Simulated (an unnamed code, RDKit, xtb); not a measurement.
**C3H10OSi3: which of the isomers drawn lies lowest?**

A sample of isomers of C3H10OSi3 is drawn. Aim: find which of them has the lowest free energy at 298.15 K, then its properties. The sample is small against all isomers, and the most stable one of this formula need not be in it.

Plan: many cheap relaxations first (GFN2-xTB), then density-functional screening, relaxation at r2SCAN-D4/def2-SVP, vibrations (at GFN2-xTB) and a final energy. The numbers are computed, not measured.

### Step 1. Drawing up candidates

Isomers were taken from a list of plausible structures; this is a sample, not all of them. That gives 13 candidates.

```tsv
label	SMILES	spin
c018	CC#C[SiH2][SiH2]O[SiH3]	singlet
c032	[SiH3]C#C[SiH2]CO[SiH3]	singlet
c196	C=C(C=O)[SiH]([SiH3])[SiH3]	singlet
c261	O[Si@@H](C#C[SiH3])C[SiH3]	singlet
c322	C=C1C[SiH2]O[SiH2][SiH2]1	singlet
c426	C#CC[Si@@H]([SiH3])O[SiH3]	singlet
c474	C#C[Si@@H](O[SiH3])[SiH2]C	singlet
c592	CO[Si@@H]([SiH3])C#C[SiH3]	singlet
c628	O[Si@@H]1C=C[Si@@H]1C[SiH3]	singlet
c639	C=C[Si@@]1(O)C[SiH2][SiH2]1	singlet
c696	C=C[Si]1(O)[SiH2]C[SiH2]1	singlet
c729	C=C(C=O)[SiH2][SiH2][SiH3]	singlet
c868	C[SiH2]C#C[SiH2]O[SiH3]	singlet
```

Candidates are built by distance geometry, with a force field where one applies, in up to four conformers (letters a to d).

### Step 2. Cheap relaxation of all starts

All 39 starts are relaxed the same way. One of them, c729a (taken from a list of plausible isomers, embedded by distance geometry and MMFF94), in full:

Input file start.xyz:

```xyz
17
c729a
C      2.933527    -1.951479    -0.182665
C      2.284010    -1.086265     0.576271
C      1.816396    -1.602277     1.907574
O      1.120961    -1.003005     2.659244
Si     1.927324     0.690046     0.169480
Si    -0.248884     1.201007     0.371072
Si    -1.428020    -0.470088    -0.684517
H      3.178434    -2.926313     0.068252
H      3.382500    -1.636514    -1.199506
H      2.083947    -2.684815     2.127192
H      2.830801     1.587445     0.974150
H      2.388363     0.909851    -1.237233
H     -0.547593     2.534381    -0.275859
H     -0.699373     1.397528     1.820458
H     -1.036118    -0.487565    -2.102044
H     -1.135472    -1.739636    -0.021299
H     -2.887557    -0.245614    -0.598617
```

Command:

```console
$ xtb start.xyz --gfn 2 --opt
```

What it wrote, shortened:

```text
* xtb version 6.7.1
[...]
          :  # basis functions                  56          :
[...]
          :  # electrons                        40          :
[...]
          :  Hamiltonian                  GFN2-xTB          :
[...]
          :  net charge                          0          :
          :  unpaired electrons                  0          :
[...]
   *** convergence criteria satisfied after 15 iterations ***
[...]
   *** GEOMETRY OPTIMIZATION CONVERGED AFTER 60 ITERATIONS ***
[...]
   *** convergence criteria satisfied after 3 iterations ***
[...]
         ::                     SUMMARY                     ::
         :::::::::::::::::::::::::::::::::::::::::::::::::::::
         :: total energy             -20.696214998858 Eh    ::
         :: gradient norm              0.000726207844 Eh/a0 ::
         :: HOMO-LUMO gap              1.505083983758 eV    ::
         ::.................................................::
         :: SCC energy               -20.940849891578 Eh    ::
         :: -> isotropic ES            0.044300824951 Eh    ::
         :: -> anisotropic ES          0.003057304485 Eh    ::
         :: -> anisotropic XC          0.009674655225 Eh    ::
         :: -> dispersion             -0.015675679999 Eh    ::
         :: repulsion energy           0.244634892720 Eh    ::
         :: add. restraining           0.000000000000 Eh    ::
         :: total charge               0.000000000000 e     ::
         :::::::::::::::::::::::::::::::::::::::::::::::::::::
[...]
        20        2.0000           -0.3546796              -9.6513 (HOMO)
        21                         -0.2993688              -8.1462 (LUMO)
[...]
     #   Z          covCN         q      C6AA      α(0)
     1   6          2.857    -0.066    29.629     8.922
     2   6          2.835    -0.135    31.446     9.190
     3   6          2.795     0.203    23.694     7.974
     4   8          0.860    -0.353    20.758     6.109
     5  14          3.680     0.382   100.242    19.182
     6  14          3.715     0.314   101.805    19.320
     7  14          3.695     0.380   100.203    19.173
     8   1          0.925     0.042     2.424     2.435
     9   1          0.926     0.050     2.323     2.384
    10   1          0.922     0.017     2.773     2.604
    11   1          0.916    -0.092     5.297     3.600
    12   1          0.916    -0.107     5.820     3.773
    13   1          0.912    -0.144     7.413     4.259
    14   1          0.917    -0.106     5.784     3.761
[...]
     #   Z sym  total        # sym  WBO       # sym  WBO       # sym  WBO
 ---------------------------------------------------------------------------
     1   6      3.984 --     2      1.862     9      0.980     8      0.970
     2   6      3.930 --     1      1.862     3      1.108     5      0.823
     3   6      3.911 --     4      1.818     2      1.108    10      0.928
     4   8      2.121 --     3      1.818
     5  14      3.588 --    11      0.892    12      0.890     6      0.829
                             2      0.823
     6  14      3.726 --    14      0.894    13      0.888     7      0.836
                             5      0.829
     7  14      3.670 --    17      0.901    15      0.897    16      0.894
                             6      0.836
     8   1      0.997 --     1      0.970
     9   1      0.998 --     1      0.980
    10   1      1.000 --     3      0.928
[...]
molecular dipole:
                 x           y           z       tot (Debye)
 q only:        0.685       0.266      -0.465
   full:        0.750      -0.402      -0.235       2.244
molecular quadrupole (traceless):
[...]
          | TOTAL ENERGY              -20.696214998858 Eh   |
          | GRADIENT NORM               0.000726207844 Eh/α |
          | HOMO-LUMO GAP               1.505083983758 eV   |
           -------------------------------------------------
[...]
```

### Step 3. Distinct minima at GFN2-xTB

39 of the 39 relaxations converged; 3 ended on a minimum already found. 36 distinct structures remain, the lowest 22 here:

```tsv
label	start	SMILES after	spin	energy (kcal/mol)
c322a	drawn	C=C1C[SiH2]O[SiH2][SiH2]1	singlet	0.0
c018c	drawn	CC#C[SiH2][SiH2]O[SiH3]	singlet	14.5
c018a	drawn	CC#C[SiH2][SiH2]O[SiH3]	singlet	14.5
c018b	drawn	CC#C[SiH2][SiH2]O[SiH3]	singlet	14.7
c868b	drawn	C[SiH2]C#C[SiH2]O[SiH3]	singlet	14.9
c868a	drawn	C[SiH2]C#C[SiH2]O[SiH3]	singlet	15.0
c426a	drawn	C#CC[Si@@H]([SiH3])O[SiH3]	singlet	24.2
c426b	drawn	C#CC[Si@@H]([SiH3])O[SiH3]	singlet	24.3
c426c	drawn	C#CC[Si@@H]([SiH3])O[SiH3]	singlet	24.8
c474b	drawn	C#C[Si@@H](O[SiH3])[SiH2]C	singlet	28.5
c474c	drawn	C#C[Si@@H](O[SiH3])[SiH2]C	singlet	28.5
c474d	drawn	C#C[Si@@H](O[SiH3])[SiH2]C	singlet	29.0
c474a	drawn	C#C[Si@@H](O[SiH3])[SiH2]C	singlet	29.1
c032c	drawn	[SiH3]C#C[SiH2]CO[SiH3]	singlet	54.0
c032d	drawn	[SiH3]C#C[SiH2]CO[SiH3]	singlet	54.3
c032a	drawn	[SiH3]C#C[SiH2]CO[SiH3]	singlet	54.4
c032b	drawn	[SiH3]C#C[SiH2]CO[SiH3]	singlet	54.6
c261b	drawn	O[Si@@H](C#C[SiH3])C[SiH3]	singlet	58.3
c261c	drawn	O[Si@@H](C#C[SiH3])C[SiH3]	singlet	58.4
c261a	drawn	O[Si@@H](C#C[SiH3])C[SiH3]	singlet	59.1
c592a	drawn	CO[Si@@H]([SiH3])C#C[SiH3]	singlet	62.1
c592b	drawn	CO[Si@@H]([SiH3])C#C[SiH3]	singlet	63.1
```

### Step 4. Second filter: single points

A choice of the minima (the low ones first, few conformers of a pattern, up to a cap) and the lowest that fell apart get a single point at r2SCAN-D4/def2-SVP on the tight-binding geometry, and one at HF/STO-3G for comparison. The lowest singlets are also tried as triplets at the same geometry (label ending in t). Within 30 kcal/mol but not screened, among others: c018b, c426c, c474d, c474a. The first, c322a:

Input file input.yaml:

```yaml
crystal:
  periodic: [false, false, false]
  atoms:
    - {symbol: C, position_ang: [1.327930, -2.246461, 1.377812]}
    - {symbol: C, position_ang: [0.995571, -1.209691, 0.616248]}
    - {symbol: C, position_ang: [-0.287715, -1.193052, -0.158327]}
    - {symbol: O, position_ang: [1.224477, -0.671222, -2.535962]}
    - {symbol: Si, position_ang: [0.019945, -1.615444, -1.998241]}
    - {symbol: Si, position_ang: [2.457823, 0.266960, -1.993717]}
    - {symbol: Si, position_ang: [2.167474, 0.248568, 0.299187]}
    - {symbol: H, position_ang: [0.676377, -3.098644, 1.507653]}
    - {symbol: H, position_ang: [2.261164, -2.279789, 1.914922]}
    - {symbol: H, position_ang: [-0.740320, -0.200892, -0.095785]}
    - {symbol: H, position_ang: [-0.999029, -1.901731, 0.267861]}
    - {symbol: H, position_ang: [0.471265, -2.998308, -2.139846]}
    - {symbol: H, position_ang: [-1.131034, -1.271255, -2.828515]}
    - {symbol: H, position_ang: [3.657393, -0.379848, -2.536344]}
    - {symbol: H, position_ang: [2.247623, 1.534711, -2.700628]}
    - {symbol: H, position_ang: [1.509955, 1.461914, 0.823072]}
    - {symbol: H, position_ang: [3.386232, 0.046163, 1.095145]}
basis:
  gaussian:
    orbitals: def2-SVP
magnetization:
  spin_polarized: false
  initial_magnetization: 0
hamiltonian:
  xc: r2scan
  dispersion: d4
scf:
  lower_state_search: "off"
```

Command:

```console
$ dft run input.yaml --threads 4 --pin off --max-ram 7830MiB --events-out events.jsonl --progress --plain --runs-dir runs
```

What it wrote, shortened:

```text
Warning: RAYON_NUM_THREADS=4 ignored (pool sized by the plan → 4); use --threads N
Functional definition: r2SCAN
  name "r2SCAN"
[...]
1785 factors; their error is unknown
[...]
mean field -28938.75846738 eV, -1063.4797582812 hartree, gradient 4.7e-6 eV, S^2 0.000000; 0 other end points of the search recorded, 0 dependent functions left out
reference -28938.75848075 eV, -1063.4797587725 hartree; 39, 39 occupied and 121, 121 virtual orbitals, 1785 factors
Total energy: -28938.90196551 eV, -1063.4850317403 hartree
Checks for a lower state left out: stability, starts, cluster_reference, orbital_swaps, neighbouring_geometries, increment
```

Wall time 2.6 s (4 threads of Arm Neoverse V1, shared host); peak memory 0.23 GiB.

Relative energies in kcal/mol, each column from its lowest structure that stays in one piece:

```tsv
label	SMILES	spin	GFN2-xTB	HF/STO-3G	r2SCAN-D4/def2-SVP
c322a	C=C1C[SiH2]O[SiH2][SiH2]1	singlet	0.0	0.0	0.0
c868b	C[SiH2]C#C[SiH2]O[SiH3]	singlet	14.9	23.1	19.7
c868a	C[SiH2]C#C[SiH2]O[SiH3]	singlet	15.0	23.0	19.7
c474b	C#C[Si@@H](O[SiH3])[SiH2]C	singlet	28.5	35.1	31.8
c474c	C#C[Si@@H](O[SiH3])[SiH2]C	singlet	28.5	35.1	31.9
c018a	CC#C[SiH2][SiH2]O[SiH3]	singlet	14.5	39.1	33.3
c018c	CC#C[SiH2][SiH2]O[SiH3]	singlet	14.5	39.8	34.3
c426a	C#CC[Si@@H]([SiH3])O[SiH3]	singlet	24.2	48.9	41.4
c426b	C#CC[Si@@H]([SiH3])O[SiH3]	singlet	24.3	49.8	41.7
c322at	C=C1C[SiH2]O[SiH2][SiH2]1	triplet	–	–	86.2
c868bt	C[SiH2]C#C[SiH2]O[SiH3]	triplet	–	–	126.8
```

Measured from c322a, GFN2-xTB misplaces c018c by 20 kcal/mol against r2SCAN-D4/def2-SVP, so minima dropped on its energies alone could hide the lowest isomer.

### Step 5. Third filter: density-functional geometries

3 candidates are relaxed at r2SCAN-D4/def2-SVP (chosen among the lowest in one piece, one conformer a pattern). The first, c322a:

input.yaml, as its differences from that of step 4:

```diff
@@ -23,5 +23,2 @@
     orbitals: def2-SVP
-magnetization:
-  spin_polarized: false
-  initial_magnetization: 0
 hamiltonian:
@@ -29,3 +26,5 @@
   dispersion: d4
+relax:
+  f_tol: 0.006
 scf:
-  lower_state_search: "off"
+  lower_state_search: off
```

Command:

```console
$ dft run input.yaml --threads 4 --pin off --max-ram 7830MiB --events-out events.jsonl --progress --plain --runs-dir runs
```

What it wrote, shortened:

```text
Warning: RAYON_NUM_THREADS=4 ignored (pool sized by the plan → 4); use --threads N
[...]
[... 2 set-up lines as earlier in the session ...]
[...]
1785 factors; their error is unknown
[...]
mean field -28938.75846653 eV, -1063.4797582501 hartree, gradient 7.8e-6 eV, S^2 0.000000; 0 other end points of the search recorded, 0 dependent functions left out
[...]
reference -28938.75847990 eV, -1063.4797587414 hartree; 39, 39 occupied and 121, 121 virtual orbitals, 1785 factors
relax step   1: F+E_penalty+E_count = -28938.90195130 eV  Δ(F+E_penalty+E_count) = +0.000e0 eV  max|allowed force component| = 8.356e-1 eV/Å  Δτ_max = 0.0000 Å  (19 SCF iters, accepted)
[...]
relax step   4: F+E_penalty+E_count = -28939.17442532 eV  Δ(F+E_penalty+E_count) = -1.316e-2 eV  max|allowed force component| = 3.548e-1 eV/Å  Δτ_max = 0.0667 Å  (21 SCF iters, accepted)
[...]
Atom 8 at     2.381582    -2.264710     1.840935 Å, force    -0.000139     0.001243     0.000274 eV/Å
Atom 9 at    -0.824829    -0.232009    -0.071043 Å, force     0.000598    -0.002171    -0.000858 eV/Å
Atom 10 at    -1.002838    -1.973367     0.242326 Å, force     0.000036     0.000348    -0.000468 eV/Å
Atom 11 at     0.420031    -2.976948    -2.154566 Å, force    -0.000276     0.000762    -0.000593 eV/Å
Atom 12 at    -1.313927    -1.366260    -2.758562 Å, force    -0.000094    -0.000225     0.000570 eV/Å
Atom 13 at     3.681841    -0.585996    -2.335722 Å, force    -0.000708     0.000312    -0.000033 eV/Å
Atom 14 at     2.614586     1.563054    -2.659297 Å, force     0.001013    -0.000703    -0.000424 eV/Å
Atom 15 at     1.392458     1.546636     0.715131 Å, force    -0.000923     0.000867     0.000103 eV/Å
Atom 16 at     3.369047     0.173759     1.139610 Å, force     0.000435     0.000064     0.000117 eV/Å
Dipole moment:    -0.079842    -0.063035     0.188553 e Å
Checks for a lower state left out: stability, starts, cluster_reference, orbital_swaps, neighbouring_geometries, increment
```

Run time: 42 s. Hardware: 4 threads of Arm Neoverse V1, shared host; peak memory 0.24 GiB.

Energy change by step (eV): 0.0000, -0.2463, -0.2593, -0.2725, -0.2841, -0.2859, -0.2878, -0.2903, -0.2912, -0.2914, -0.2919, -0.2920, -0.2922, -0.2922.

After the run. Some bond lengths: C1–C2 1.348 Å, C2–C3 1.510 Å, C3–Si5 1.895 Å, O4–Si5 1.667 Å, O4–Si6 1.676 Å, C2–Si7 1.890 Å, Si6–Si7 2.361 Å, C1–H8 1.099 Å, C1–H9 1.095 Å, C3–H10 1.106 Å, C3–H11 1.106 Å, Si5–H12 1.494 Å, Si5–H13 1.491 Å, Si6–H14 1.497 Å, Si6–H15 1.493 Å, Si7–H16 1.499 Å. Some angles: C1–C2–C3 122.6°, C1–C2–Si7 120.9°, C3–C2–Si7 116.3°, C2–C3–Si5 111.5°, C3–Si5–O4 109.2°, Si5–O4–Si6 135.6°, O4–Si6–Si7 104.1°, C2–Si7–Si6 102.0°, C2–C1–H8 121.4°, C2–C1–H9 122.0°.

### Step 6. After refinement

```tsv
label	spin	r2SCAN-D4/def2-SVP (kcal/mol)	r2SCAN-D4/def2-SVP, relaxed (kcal/mol)	time
c322a	singlet	0.0	0.0	42 s
c868b	singlet	19.7	21.3	1.9 min
c474b	singlet	31.8	31.3	48 s
```

c322a: Some bond lengths: C1–C2 1.348 Å, C2–C3 1.510 Å, C3–Si5 1.895 Å, O4–Si5 1.667 Å, O4–Si6 1.676 Å, C2–Si7 1.890 Å, Si6–Si7 2.361 Å, C1–H8 1.099 Å, C1–H9 1.095 Å, C3–H10 1.106 Å, C3–H11 1.106 Å, Si5–H12 1.494 Å, Si5–H13 1.491 Å, Si6–H14 1.497 Å, Si6–H15 1.493 Å, Si7–H16 1.499 Å. Some angles: C1–C2–C3 122.6°, C1–C2–Si7 120.9°, C3–C2–Si7 116.3°, C2–C3–Si5 111.5°, C3–Si5–O4 109.2°, Si5–O4–Si6 135.6°, O4–Si6–Si7 104.1°, C2–Si7–Si6 102.0°, C2–C1–H8 121.4°, C2–C1–H9 122.0°.

c868b: Bond lengths: C2–C3 1.231 Å, C1–Si5 1.875 Å, C2–Si5 1.842 Å, C3–Si6 1.835 Å, O4–Si6 1.658 Å, O4–Si7 1.665 Å, C1–H8 1.102 Å, C1–H9 1.101 Å, C1–H10 1.101 Å, Si5–H11 1.493 Å, Si5–H12 1.493 Å, Si6–H13 1.489 Å, Si6–H14 1.487 Å, Si7–H15 1.489 Å, Si7–H16 1.493 Å, Si7–H17 1.494 Å. Some angles: C2–C3–Si6 177.4°, C3–C2–Si5 178.2°, C1–Si5–C2 109.6°, C3–Si6–O4 109.2°, Si6–O4–Si7 141.0°, C1–Si5–H11 111.1°, C1–Si5–H12 111.1°, C2–Si5–H11 108.2°, C2–Si5–H12 108.2°, Si5–C1–H8 110.6°.

c474b: Bond lengths: C1–C2 1.223 Å, C2–Si5 1.840 Å, O4–Si5 1.664 Å, O4–Si6 1.663 Å, C3–Si7 1.886 Å, Si5–Si7 2.351 Å, C1–H8 1.076 Å, Si5–H9 1.491 Å, Si6–H10 1.493 Å, Si6–H11 1.489 Å, Si6–H12 1.494 Å, Si7–H13 1.498 Å, Si7–H14 1.498 Å, C3–H15 1.101 Å, C3–H16 1.101 Å, C3–H17 1.101 Å. Some angles: C1–C2–Si5 176.2°, C2–Si5–O4 110.1°, C2–Si5–Si7 106.3°, O4–Si5–Si7 112.0°, Si5–O4–Si6 142.4°, C3–Si7–Si5 109.9°, C2–C1–H8 179.2°, C2–Si5–H9 108.1°, O4–Si5–H9 107.5°, Si7–Si5–H9 112.8°.

### Step 7. Are they minima? Harmonic frequencies

The lowest few in one piece go on as finalists. In this search the thermal terms come from GFN2-xTB at its own nearest minimum. The first, c322a:

Input file start.xyz:

```xyz
17
c322a
C      1.412287    -2.259396     1.331740
C      0.996927    -1.206970     0.599361
C     -0.310390    -1.207834    -0.155623
O      1.097917    -0.517481    -2.602994
Si    -0.047373    -1.566679    -1.997972
Si     2.471987     0.230275    -2.002093
Si     2.117321     0.291847     0.331780
H      0.788503    -3.155939     1.451525
H      2.381582    -2.264710     1.840935
H     -0.824829    -0.232009    -0.071043
H     -1.002838    -1.973367     0.242326
H      0.420031    -2.976948    -2.154566
H     -1.313927    -1.366260    -2.758562
H      3.681841    -0.585996    -2.335722
H      2.614586     1.563054    -2.659297
H      1.392458     1.546636     0.715131
H      3.369047     0.173759     1.139610
```

Command:

```console
$ xtb start.xyz --gfn 2 --ohess tight
```

What it wrote, shortened:

```text
* xtb version 6.7.1
[...]
          :  # basis functions                  56          :
[...]
          :  # electrons                        40          :
[...]
          :  Hamiltonian                  GFN2-xTB          :
[...]
          :  net charge                          0          :
          :  unpaired electrons                  0          :
[...]
   *** convergence criteria satisfied after 15 iterations ***
[...]
   *** GEOMETRY OPTIMIZATION CONVERGED AFTER 18 ITERATIONS ***
[...]
   *** convergence criteria satisfied after 3 iterations ***
[...]
         ::                     SUMMARY                     ::
         :::::::::::::::::::::::::::::::::::::::::::::::::::::
         :: total energy             -20.839379541708 Eh    ::
         :: gradient norm              0.000259166650 Eh/a0 ::
         :: HOMO-LUMO gap              3.683284857783 eV    ::
         ::.................................................::
         :: SCC energy               -21.085154004957 Eh    ::
         :: -> isotropic ES            0.060028763198 Eh    ::
         :: -> anisotropic ES          0.001513581139 Eh    ::
         :: -> anisotropic XC          0.006604431222 Eh    ::
         :: -> dispersion             -0.015817787576 Eh    ::
         :: repulsion energy           0.245774463249 Eh    ::
         :: add. restraining           0.000000000000 Eh    ::
         :: total charge               0.000000000000 e     ::
         :::::::::::::::::::::::::::::::::::::::::::::::::::::
[...]
        20        2.0000           -0.3569375              -9.7128 (HOMO)
        21                         -0.2215791              -6.0295 (LUMO)
[...]
molecular dipole:
                 x           y           z       tot (Debye)
 q only:        0.208       0.353       0.028
   full:       -0.056       0.078       0.071       0.304
molecular quadrupole (traceless):
[...]
          | TOTAL ENERGY              -20.839379541714 Eh   |
          | TOTAL ENTHALPY            -20.715327306935 Eh   |
          | TOTAL FREE ENERGY         -20.761592836970 Eh   |
          | GRADIENT NORM               0.000259163771 Eh/α |
[...]
```

### Step 8. Zero-point energy and free-energy terms

As xtb prints them, at 298.15 K, with its own treatment of low modes:

```tsv
label	SMILES	spin	lowest mode (cm⁻¹)	zero-point (kcal/mol)	G − E (kcal/mol)
c322a	C=C1C[SiH2]O[SiH2][SiH2]1	singlet	54	70.8	48.8
c868b	C[SiH2]C#C[SiH2]O[SiH3]	singlet	21i	66.9	41.8
c474b	C#C[Si@@H](O[SiH3])[SiH2]C	singlet	12	67.8	42.6
```

c868b keeps an imaginary mode, a small one that points to a nearly free motion; the harmonic terms are rough for it.

### Step 9. Energies at the top level

Single points at CCSD(T)/def2-SVP + MP2/def2-TZVPP - MP2/def2-SVP on the refined geometries decide the order.

c322a, CCSD(T)/def2-SVP:

Input file input.yaml:

```yaml
crystal:
  periodic: [false, false, false]
  atoms:
    - symbol: C
      position_ang: [1.412287, -2.259396, 1.331740]
    - symbol: C
      position_ang: [0.996927, -1.206970, 0.599361]
    - symbol: C
      position_ang: [-0.310390, -1.207834, -0.155623]
    - symbol: O
      position_ang: [1.097917, -0.517481, -2.602994]
    - symbol: Si
      position_ang: [-0.047373, -1.566679, -1.997972]
    - symbol: Si
      position_ang: [2.471987, 0.230275, -2.002093]
    - symbol: Si
      position_ang: [2.117321, 0.291847, 0.331780]
    - symbol: H
      position_ang: [0.788503, -3.155939, 1.451525]
    - symbol: H
      position_ang: [2.381582, -2.264710, 1.840935]
    - symbol: H
      position_ang: [-0.824829, -0.232009, -0.071043]
    - symbol: H
      position_ang: [-1.002838, -1.973367, 0.242326]
    - symbol: H
      position_ang: [0.420031, -2.976948, -2.154566]
    - symbol: H
      position_ang: [-1.313927, -1.366260, -2.758562]
    - symbol: H
      position_ang: [3.681841, -0.585996, -2.335722]
    - symbol: H
      position_ang: [2.614586, 1.563054, -2.659297]
    - symbol: H
      position_ang: [1.392458, 1.546636, 0.715131]
    - symbol: H
      position_ang: [3.369047, 0.173759, 1.139610]
basis:
  gaussian: {orbitals: def2-SVP}
total_charge: 0
correlation: {method: ccsd_t, frozen_orbitals: {C: 1, Si: 5, H: 0, O: 1}}
```

Command:

```console
$ dft run input.yaml --threads 4 --pin off --max-ram 7830MiB --events-out events.jsonl --progress --plain --runs-dir runs
```

What it wrote, shortened:

```text
Warning: RAYON_NUM_THREADS=4 ignored (pool sized by the plan → 4); use --threads N
Functional definition: HF
  name "HF"
[...]
1580 factors; integrals over basis functions are off by at most 1.4e-3 eV
[...]
mean field -28864.14359328 eV, -1060.7377122340 hartree, gradient 9.0e-7 eV, S^2 0.000000; 0 other end points of the search recorded, 0 dependent functions left out; unrestricted orbitals would lower it
19 core orbitals not correlated: weight in the atoms' cores, before any rotation towards them, 1.000 or more for the frozen orbitals, at most 0.000 for the correlated occupied ones
reference -28864.14359328 eV, -1060.7377122340 hartree; 20, 20 occupied and 121, 121 virtual orbitals, 1580 factors
second order -23.79972104 eV of doubles, -0.00000000 eV of singles
cycle   1  -25.08830137 eV  change    -1.3e0 eV  update   1.3e-1
[...]
cycle   9  -26.04313745 eV  change   -2.1e-5 eV  update   2.6e-5
perturbative correction -0.85532209 eV, -0.0314325072 hartree
Total energy: -28891.04205283 eV, -1061.7262123897 hartree
```

Wall time 33 s (4 threads of Arm Neoverse V1, shared host); peak memory 1.5 GiB.

(Part 1 of 2 ends here.)
